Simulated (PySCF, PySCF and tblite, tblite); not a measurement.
# C5H9NO2: a path driven as rotation about a bond, and NMR exchange

How fast is rotation about a bond in C5H9NO2 (`C=CC(=O)N(C)OC`), and when do the exchanging lines merge?

Computed with tblite 0.8.0 (tight binding) and PySCF 2.14.0 (DFT, with response routines of our own); each step states its level. Atoms count from 0 throughout.

## (1) The starting structure

17 atoms, charge 0, multiplicity 1; geometry from: force field or distance geometry start.

Bonds of the start (Å): C0–C1 1.35, C0–H8 1.08, C0–H9 1.08, C1–C2 1.48, C1–H10 1.08, C2–N4 1.40, C2–O3 1.23, C5–H11 1.09, C5–H12 1.11, C5–H13 1.10, C7–H14 1.10, C7–H15 1.10, C7–H16 1.09, N4–C5 1.45, N4–O6 1.41, O6–C7 1.42.

## (2) GFN2-xTB relaxation, start minimum

The job: settings as JSON, then the geometry in Å.

```
{"job": {"xc": "GFN2-xTB", "basis": "xTB", "kind": "relax"}, "charge": 0, "multiplicity": 1}
C      2.853800    -1.034200    -0.130900
C      1.514200    -0.838800    -0.103200
C      0.954600     0.524400     0.051900
O      1.681400     1.519300     0.106000
N     -0.443500     0.616300     0.052300
C     -1.037300     1.805600     0.627900
O     -1.132900    -0.534700     0.498200
C     -1.954900    -1.009100    -0.555500
H      3.268000    -2.030000    -0.229500
H      3.535500    -0.199600    -0.054100
H      0.843900    -1.688700    -0.166100
H     -2.113300     1.807900     0.446100
H     -0.849100     1.809700     1.718800
H     -0.578900     2.699800     0.186200
H     -2.735500    -0.267900    -0.801200
H     -2.452500    -1.931500    -0.212800
H     -1.360300    -1.236200    -1.443900
```

Command:

```
> OMP_NUM_THREADS=1 python ens_run.py task.json out
```

One launch serves the whole session.

The log of the run:

```text
step      E/eV     max force
  0    -714.80316    1.564
  1    -714.85055    1.395
  2    -714.88243    0.509
  3    -714.89764    0.363
  4    -714.91068    0.585
  5    -714.92371    0.341
  6    -714.93757    0.272
  7    -714.94469    0.209
  8    -714.94865    0.175
  9    -714.95270    0.162
 10    -714.95609    0.144
 11    -714.95843    0.112
 12    -714.95995    0.101
 13    -714.96151    0.159
 14    -714.96351    0.180
 15    -714.96554    0.141
 16    -714.96717    0.098
 17    -714.96867    0.104
 18    -714.97050    0.149
 19    -714.97272    0.165
 20    -714.97471    0.115
 21    -714.97588    0.070
 22    -714.97653    0.066
 23    -714.97711    0.085
 24    -714.97776    0.079
 25    -714.97833    0.050
 26    -714.97875    0.048
 27    -714.97908    0.045
 28    -714.97940    0.048
 29    -714.97972    0.037
 30    -714.98003    0.036
 31    -714.98031    0.035
 32    -714.98057    0.044
 33    -714.98084    0.040
 34    -714.98110    0.042
 35    -714.98138    0.042
 36    -714.98167    0.054
 37    -714.98198    0.054
 38    -714.98233    0.044
 39    -714.98275    0.062
 40    -714.98332    0.067
 41    -714.98409    0.088
 42    -714.98511    0.097
 43    -714.98639    0.079
 44    -714.98791    0.085
 45    -714.98981    0.113
 46    -714.99238    0.141
 47    -714.99541    0.142
 48    -714.99815    0.109
 49    -714.99624    0.196
 50    -714.99969    0.224
 51    -715.00126    0.081
 52    -715.00202    0.066
 53    -715.00399    0.159
 54    -715.00508    0.053
 55    -715.00568    0.054
 56    -715.00666    0.058
 57    -715.00718    0.051
 58    -715.00784    0.053
 59    -715.00830    0.062
 60    -715.00888    0.077
 61    -715.00930    0.090
 62    -715.01008    0.060
 63    -715.01068    0.041
 64    -715.01094    0.033
 65    -715.01113    0.026
 66    -715.01126    0.023
 67    -715.01134    0.020
 68    -715.01141    0.026
 69    -715.01148    0.019
 70    -715.01155    0.023
 71    -715.01161    0.021
 72    -715.01167    0.019
 73    -715.01172    0.017
 74    -715.01176    0.012
 75    -715.01178    0.013
 76    -715.01180    0.015
 77    -715.01184    0.017
 78    -715.01189    0.020
 79    -715.01196    0.025
 80    -715.01205    0.026
 81    -715.01216    0.025
 82    -715.01227    0.025
 83    -715.01236    0.020
 84    -715.01241    0.013
 85    -715.01245    0.012
 86    -715.01247    0.011
 87    -715.01249    0.011
 88    -715.01251    0.009
 89    -715.01253    0.010
 90    -715.01254    0.012
 91    -715.01256    0.011
 92    -715.01257    0.008
 93    -715.01258    0.007
 94    -715.01259    0.008
 95    -715.01260    0.008
 96    -715.01261    0.008
 97    -715.01262    0.009
 98    -715.01263    0.009
 99    -715.01265    0.010
100    -715.01267    0.009
101    -715.01268    0.008
102    -715.01269    0.006
103    -715.01270    0.005
104    -715.01271    0.006
105    -715.01271    0.005
106    -715.01272    0.006
107    -715.01272    0.006
108    -715.01273    0.007
109    -715.01274    0.006
110    -715.01274    0.005
111    -715.01274    0.003
112    -715.01275    0.003
```

Gain 0.210 eV; displacement 0.41 Å root mean square.

## (3) Relaxed scan, rotation

The job: settings as JSON, then the geometry in Å.

```
{"job": {"xc": "GFN2-xTB", "basis": "xTB", "coordinate": [["t", [0, 1, 2, 3], 0.25], ["t", [0, 1, 2, 4], 0.25], ["t", [10, 1, 2, 3], 0.25], ["t", [10, 1, 2, 4], 0.25]], "kind": "drive"}, "charge": 0, "multiplicity": 1}
C      2.728154    -1.061599    -0.377918
C      1.500805    -0.872555     0.082659
C      0.935700     0.492829     0.179509
O      1.585207     1.508798     0.012943
N     -0.390512     0.562409     0.483112
C     -1.077081     1.816802     0.661488
O     -1.165290    -0.584828     0.641933
C     -1.814846    -0.986951    -0.553579
H      3.173656    -2.038974    -0.450705
H      3.320428    -0.218679    -0.695359
H      0.877486    -1.687338     0.418336
H     -1.780122     2.002465    -0.154390
H     -1.615135     1.807367     1.610016
H     -0.319834     2.597275     0.668003
H     -2.549595    -0.245584    -0.879337
H     -2.322832    -1.914655    -0.300281
H     -1.093186    -1.164751    -1.356340
```

The log of the run:

```text
point  coordinate     E/eV
  0     95.100     -715.00302
  1    110.100     -714.98387
  2    125.000     -714.95592
  3    140.000     -714.92655
  4    155.100     -714.90218
  5    170.200     -714.88970
  6    185.400     -714.89405
  7    200.500     -714.91555
  8    215.500     -714.94212
  9    230.200     -714.94789
 10    245.000     -714.93350
 11    260.000     -714.90190
```

The highest point is number 5, 2.6 kcal/mol above the first.

## (4) Nudged elastic band, leg 1

The job, as its differences from that of step 3:

```diff
@@ -1,2 +1,2 @@
-{"job": {"xc": "GFN2-xTB", "basis": "xTB", "coordinate": [["t", [0, 1, 2, 3], 0.25], ["t", [0, 1, 2, 4], 0.25], ["t", [10, 1, 2, 3], 0.25], ["t", [10, 1, 2, 4], 0.25]], "kind": "drive"}, "charge": 0, "multiplicity": 1}
+{"job": {"xc": "GFN2-xTB", "basis": "xTB", "kind": "neb"}, "charge": 0, "multiplicity": 1}
 C      2.728154    -1.061599    -0.377918
```

The log of the run:

```text
image   E - E0 / eV
  0       0.0000
  1       0.0223
  2       0.0625
  3       0.1073
  4       0.1234
  5       0.0849
  6       0.0589
```

The highest point is number 4, 2.8 kcal/mol above the first.

## (5) Saddle search, leg 1

The job: settings as JSON, then the geometry in Å.

```
{"job": {"xc": "GFN2-xTB", "basis": "xTB", "kind": "saddle"}, "charge": 0, "multiplicity": 1}
C      2.422797    -1.195132     0.181837
C      1.573709    -0.653278    -0.669693
C      0.928422     0.671621    -0.425329
O      1.393395     1.726139    -0.805898
N     -0.232094     0.619328     0.274012
C     -0.968395     1.798030     0.656211
O     -0.772421    -0.606199     0.657112
C     -1.770861    -1.070076    -0.237661
H      2.920823    -2.127334    -0.025060
H      2.655212    -0.724109     1.121929
H      1.354731    -1.111637    -1.624993
H     -1.851861     1.937327     0.027899
H     -1.271187     1.712742     1.699682
H     -0.302313     2.647989     0.527893
H     -2.656093    -0.427622    -0.219368
H     -2.034709    -2.061618     0.121251
H     -1.389154    -1.136171    -1.259825
```

The log of the run:

```text
step      E/eV     max force
  0    -714.88933   0.0162
  1    -714.89071   0.1402
  2    -714.89034   0.0307
  3    -714.89102   0.0298
  4    -714.89121   0.0509
  5    -714.89127   0.0510
  6    -714.89154   0.0408
  7    -714.89161   0.0112
  8    -714.89163   0.0017
lowest wavenumbers (cm-1): -79.6 86.6 94.7 111.6 135.7 154.5
```

Point group C1; 1 imaginary mode, 80i cm⁻¹, carried by C0, H9, H10, O3. Steps downhill from it reached both ends.

## (6) Shieldings, start: BHandHLYP/pcSseg-1

The job: settings as JSON, then the geometry in Å.

```
{"job": {"kind": "nmr", "xc": "BHandHLYP", "basis": "pcSseg-1", "pop": false}, "charge": 0, "multiplicity": 1}
C      2.728154    -1.061599    -0.377918
C      1.500805    -0.872555     0.082659
C      0.935700     0.492829     0.179509
O      1.585207     1.508798     0.012943
N     -0.390512     0.562409     0.483112
C     -1.077081     1.816802     0.661488
O     -1.165290    -0.584828     0.641933
C     -1.814846    -0.986951    -0.553579
H      3.173656    -2.038974    -0.450705
H      3.320428    -0.218679    -0.695359
H      0.877486    -1.687338     0.418336
H     -1.780122     2.002465    -0.154390
H     -1.615135     1.807367     1.610016
H     -0.319834     2.597275     0.668003
H     -2.549595    -0.245584    -0.879337
H     -2.322832    -1.914655    -0.300281
H     -1.093186    -1.164751    -1.356340
```

The log of the run:

```text
coarse grid: 14248 points
cycle   1  E = -400.5489838740  dE =  1.440e+00  |g| = 9.535e-01  |ddm| = 3.595e+00
cycle   2  E = -400.2744112963  dE =  2.746e-01  |g| = 1.572e+00  |ddm| = 2.029e+00
cycle   3  E = -400.7305404394  dE = -4.561e-01  |g| = 1.170e-01  |ddm| = 1.408e+00
cycle   4  E = -400.7324863541  dE = -1.946e-03  |g| = 8.345e-02  |ddm| = 1.467e-01
cycle   5  E = -400.7337457863  dE = -1.259e-03  |g| = 1.376e-02  |ddm| = 6.296e-02
cycle   6  E = -400.7337901746  dE = -4.439e-05  |g| = 4.568e-03  |ddm| = 1.415e-02
cycle   7  E = -400.7337968411  dE = -6.667e-06  |g| = 1.585e-03  |ddm| = 6.845e-03
final grid: 137800 points
cycle   8  E = -400.7881808065  dE = -2.008e-05  |g| = 4.049e-03  |ddm| = 1.679e-02
cycle   9  E = -400.7881798897  dE =  9.169e-07  |g| = 4.900e-03  |ddm| = 6.159e-03
cycle  10  E = -400.7881845386  dE = -4.649e-06  |g| = 8.275e-04  |ddm| = 3.806e-03
cycle  11  E = -400.7881846708  dE = -1.323e-07  |g| = 1.730e-04  |ddm| = 6.393e-04
cycle  12  E = -400.7881846777  dE = -6.883e-09  |g| = 8.782e-05  |ddm| = 2.556e-04
cycle  13  E = -400.7881846793  dE = -1.618e-09  |g| = 2.098e-05  |ddm| = 7.206e-05
cycle  14  E = -400.7881846795  dE = -1.570e-10  |g| = 8.258e-06  |ddm| = 4.147e-05
converged SCF energy = -400.7881846795

GIAO shielding tensors (ppm)
atom      isotropic    diamagn.    paramagn.     s11        s22        s33       span
  0 C       45.541     252.260    -206.718    -85.667     46.493    175.798    261.464
  1 C       54.329     257.172    -202.843    -72.498     73.023    162.462    234.960
  2 C       15.247     246.118    -230.872    -67.512     24.630     88.622    156.133
  3 O      -34.246     402.609    -436.856   -325.818   -134.052    357.131    682.949
  4 N       59.557     329.425    -269.868    -11.424     72.757    117.338    128.761
  5 C      157.279     243.476     -86.197    134.205    152.724    184.907     50.702
  6 O      217.012     394.710    -177.698    110.639    179.841    360.555    249.917
  7 C      125.882     245.402    -119.519     87.784    108.288    181.576     93.792
  8 H       25.746      28.506      -2.760     22.782     25.229     29.226      6.444
  9 H       24.953      30.357      -5.404     21.470     23.845     29.546      8.076
 10 H       25.081      33.319      -8.238     21.668     22.094     31.481      9.812
 11 H       28.928      30.104      -1.176     23.825     27.923     35.036     11.211
 12 H       29.208      29.112       0.096     24.440     27.303     35.880     11.439
 13 H       27.130      29.784      -2.654     21.552     27.637     32.200     10.649
 14 H       27.922      30.530      -2.609     23.748     26.645     33.372      9.623
 15 H       28.201      29.534      -1.332     24.855     25.180     34.569      9.713
 16 H       28.618      31.322      -2.704     24.545     27.985     33.323      8.778
```

It took 37 s on 1 thread of Arm Neoverse N1, shared host; peak memory 0.84 GiB.

In short: HOMO -8.34 eV, LUMO 0.07 eV; dipole 3.49 D.

(Continued in part 2 of 2.)
